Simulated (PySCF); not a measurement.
# C4H4Si (SMILES C#C[SiH2]C#C) at 6 levels

Aim: a comparison of 6 runs (HF/STO-3G, HF/3-21G, B3LYP/STO-3G, M06-2X/3-21G, B3LYP/6-31G*, PBE/6-311G**) of C4H4Si. The job is set up through a Python script.

The results are computed with PySCF 2.14.0.

### 1 The system as given

C4H4Si has 9 atoms, charge 0, and is taken as a singlet. As SMILES, `C#C[SiH2]C#C`. The coordinates come from a PBE0-D4/def2-TZVP relaxation.

Bond lengths: C1–C2 1.205 Å, C2–Si3 1.821 Å, Si3–C4 1.821 Å, C4–C5 1.206 Å, C1–H6 1.066 Å, Si3–H7 1.481 Å, Si3–H8 1.481 Å, C5–H9 1.066 Å. Angles: C1–C2–Si3 179.3°, C2–Si3–C4 109.7°, Si3–C4–C5 179.3°, C2–C1–H6 179.8°, C2–Si3–H7 109.3°, C2–Si3–H8 109.3°, C4–Si3–H7 109.3°, C4–Si3–H8 109.3°, C4–C5–H9 179.8°, H7–Si3–H8 109.9°.

### 2 Energy and forces at HF/STO-3G (run 1)

calc.py reads:

```python
from pyscf import gto

mol = gto.M(
    atom='''
C      1.986100    -0.068000     1.693000
C      1.245000    -0.318200     0.775800
Si     0.139500    -0.713800    -0.616400
C     -1.252900     0.459600    -0.648400
C     -2.180600     1.228700    -0.681700
H      2.639600     0.155600     2.505100
H      0.896100    -0.611400    -1.885800
H     -0.384600    -2.089300    -0.450100
H     -2.999800     1.910300    -0.708600
''',
    max_memory=1860,
    basis='sto-3g',
    verbose=4,
)

hf = mol.RHF()
hf.conv_tol = 1e-10
hf.kernel()
if not hf.converged:
    hf = hf.newton().run(hf.mo_coeff, hf.mo_occ)

etot = hf.e_tot
print(f'total energy: {etot:.8f} hartree')
grad = hf.nuc_grad_method().kernel()
hf.analyze()
```

Run with:

```bash
$ OMP_NUM_THREADS=1 python calc.py
```

Standard output:

```text
PySCF version 2.14.0

[... 61 lines left out ...]
converged SCF energy = -437.399472141602
[... 21 lines left out ...]
MO #1   energy= -68.0436035997411  occ= 2
[... 7 lines left out ...]
MO #9   energy= -4.04129153498519  occ= 2
[... 7 lines left out ...]
MO #17  energy= -0.462969705201302 occ= 2
[... 7 lines left out ...]
MO #25  energy= 0.407203493269218  occ= 0
[... 7 lines left out ...]
MO #33  energy= 1.42897903320993   occ= 0
[... 45 lines left out ...]
Dipole moment(X, Y, Z, Debye):  0.04821, -0.26228, -0.22780
```

Run time: 3.6 s. Hardware: 1 thread of Intel Xeon at 2.70GHz, shared host; peak memory 0.12 GiB.

### 3 Energy and gradient at HF/3-21G (run 2)

input.py reads:

```python
from pyscf import gto, scf

system = gto.M(
    atom='''
C      3.753185    -0.128501     3.199306
C      2.352709    -0.601311     1.466050
Si     0.263617    -1.348887    -1.164827
C     -2.367638     0.868518    -1.225298
C     -4.120737     2.321906    -1.288226
H      4.988121     0.294041     4.733953
H      1.693384    -1.155379    -3.563646
H     -0.726789    -3.948205    -0.850566
H     -5.668800     3.609944    -1.339060
''',
    spin=0,
    unit='bohr',
    basis='3-21g',
    verbose=4,
    max_memory=1860,
)

mf = scf.RHF(system)
mf.conv_tol = 1e-10
mf.kernel()
if not mf.converged:
    mf = mf.newton().run(mf.mo_coeff, mf.mo_occ)

e_tot = mf.e_tot
print('Final energy', e_tot)
grad = mf.nuc_grad_method().kernel()
mf.analyze()
```

Run with:

```bash
$ OMP_NUM_THREADS=1 python input.py
```

Standard output:

```text
PySCF version 2.14.0

[... 81 lines left out ...]
One-electron Energy =                 -927.399566837454813
[... 13 lines left out ...]
MO #9   energy= -4.24168595556199  occ= 2
[... 11 lines left out ...]
MO #21  energy= -0.397609535844412 occ= 2
[... 11 lines left out ...]
MO #33  energy= 0.478082735306133  occ= 0
[... 11 lines left out ...]
MO #45  energy= 1.23118349045846   occ= 0
[... 11 lines left out ...]
MO #57  energy= 2.33017297520064   occ= 0
[... 69 lines left out ...]
Dipole moment(X, Y, Z, Debye): -0.09373,  0.51292,  0.44444
```

Run time: 3.9 s. Hardware: 1 thread of Intel Xeon at 2.70GHz, shared host; peak memory 0.13 GiB.

Run 3 isn't shown in full; the table further down has it.

### 4 Energy and forces at M06-2X/3-21G (run 4)

geometry.xyz reads:

```xyz
9

C      1.986100    -0.068000     1.693000
C      1.245000    -0.318200     0.775800
Si     0.139500    -0.713800    -0.616400
C     -1.252900     0.459600    -0.648400
C     -2.180600     1.228700    -0.681700
H      2.639600     0.155600     2.505100
H      0.896100    -0.611400    -1.885800
H     -0.384600    -2.089300    -0.450100
H     -2.999800     1.910300    -0.708600
```

input.py reads:

```python
import pyscf.grad
from pyscf import gto, dft

molecule = gto.M(
    atom='geometry.xyz',
    basis='3-21g',
    verbose=4,
    max_memory=1860,
    spin=0,
)

mf = dft.RKS(molecule)
mf.xc = 'm06-2x'
mf.grids.level = 5
mf.conv_tol = 1e-10
mf.kernel()
if not mf.converged:
    mf = mf.newton().run(mf.mo_coeff, mf.mo_occ)

etot = mf.e_tot
print('E(%s) = %.9f' % ('M06-2X', etot))
grad = mf.Gradients().kernel()
dip = mf.dip_moment()
pop, q = mf.mulliken_pop()
```

Run with:

```bash
$ OMP_NUM_THREADS=1 python input.py
```

Standard output:

```text
PySCF version 2.14.0

[... 76 lines left out ...]
converged SCF energy = -441.708916842475
[... 13 lines left out ...]
Dipole moment(X, Y, Z, Debye): -0.05926,  0.32411,  0.28087
[... 67 lines left out ...]
charge of    8H =      0.27275
```

Run time: 32 s. Hardware: 1 thread of Intel Xeon at 2.70GHz, shared host; peak memory 0.58 GiB.

Run 5 isn't shown in full; the table further down has it.

### 5 Energy and gradient at PBE/6-311G(d,p) (run 6)

start.xyz reads:

```xyz
9

C      1.986100    -0.068000     1.693000
C      1.245000    -0.318200     0.775800
Si     0.139500    -0.713800    -0.616400
C     -1.252900     0.459600    -0.648400
C     -2.180600     1.228700    -0.681700
H      2.639600     0.155600     2.505100
H      0.896100    -0.611400    -1.885800
H     -0.384600    -2.089300    -0.450100
H     -2.999800     1.910300    -0.708600
```

run.py reads:

```python
import pyscf.grad
from pyscf import gto, dft

molecule = gto.M(
    atom='start.xyz',
    basis='6-311g**',
    max_memory=1860,
    verbose=3,
)

ks = dft.RKS(molecule, xc='pbe')
ks.conv_tol = 1e-10
ks.grids.level = 5
ks.kernel()
if not ks.converged:
    ks = ks.newton().run(ks.mo_coeff, ks.mo_occ)

e_final = ks.e_tot
print(f'total energy: {e_final:.8f} hartree')
grad = ks.Gradients().kernel()
ks.analyze()
```

Run with:

```bash
$ OMP_NUM_THREADS=1 python run.py
```

Standard output:

```text
converged SCF energy = -443.877475245323
[... 26 lines left out ...]
MO #17  energy= -0.334446021604466 occ= 2
[... 20 lines left out ...]
MO #38  energy= 0.329921775778269  occ= 0
[... 20 lines left out ...]
MO #59  energy= 0.971084845687801  occ= 0
[... 20 lines left out ...]
MO #80  energy= 1.51575817888738   occ= 0
[... 20 lines left out ...]
MO #101 energy= 2.58242920837249   occ= 0
[... 20 lines left out ...]
MO #122 energy= 140.537475229961   occ= 0
[... 10 lines left out ...]
Dipole moment(X, Y, Z, Debye): -0.08121,  0.44413,  0.38495
```

It took 61 s on 1 thread of Intel Xeon at 2.70GHz, shared host; peak memory 1.3 GiB.

### 6 All runs side by side

```csv
run,level,integration grid,Cartesian functions,energy (Eh),dipole moment (D),HOMO energy (eV),LUMO energy (eV),wall time
1,HF/STO-3G,–,no,-437.399472,0.35,-8.82,9.47,3.6 s
2,HF/3-21G,–,no,-440.242453,0.69,-10.82,3.91,3.9 s
3,B3LYP/STO-3G,5,no,-438.933402,0.35,-5.80,3.98,16 s
4,M06-2X/3-21G,5,no,-441.708917,0.43,-9.29,1.17,32 s
5,B3LYP/6-31G* (Cartesian functions),5,yes,-444.195228,0.67,-7.67,-0.15,42 s
6,PBE/6-311G**,5,no,-443.877475,0.59,-6.96,-1.26,61 s
```

### 7 Outcome

| quantity | value |
| --- | --- |
| run 6: total energy | -443.87748 Eh |
| run 6: dipole moment | 0.59 D |
| run 6: HOMO energy | -6.96 eV |
| run 6: LUMO energy | -1.26 eV |
| run 6: HOMO–LUMO gap | 5.70 eV |
| run 6: largest force on an atom | 1.125 eV/Å |

What this shows: The dipole moment (its size) runs from 0.35 D (B3LYP/STO-3G) to 0.69 D (HF/3-21G). The two ends differ in method and basis. The two dipoles point in opposite directions. The HOMO–LUMO gap runs from 5.70 eV (PBE/6-311G**) to 18.29 eV (HF/STO-3G). Totals of different functionals can't be ranked against each other. In runs 1, 3 the basis is minimal, so the values are rough. All runs together took 2.6 min, the longest 61 s.
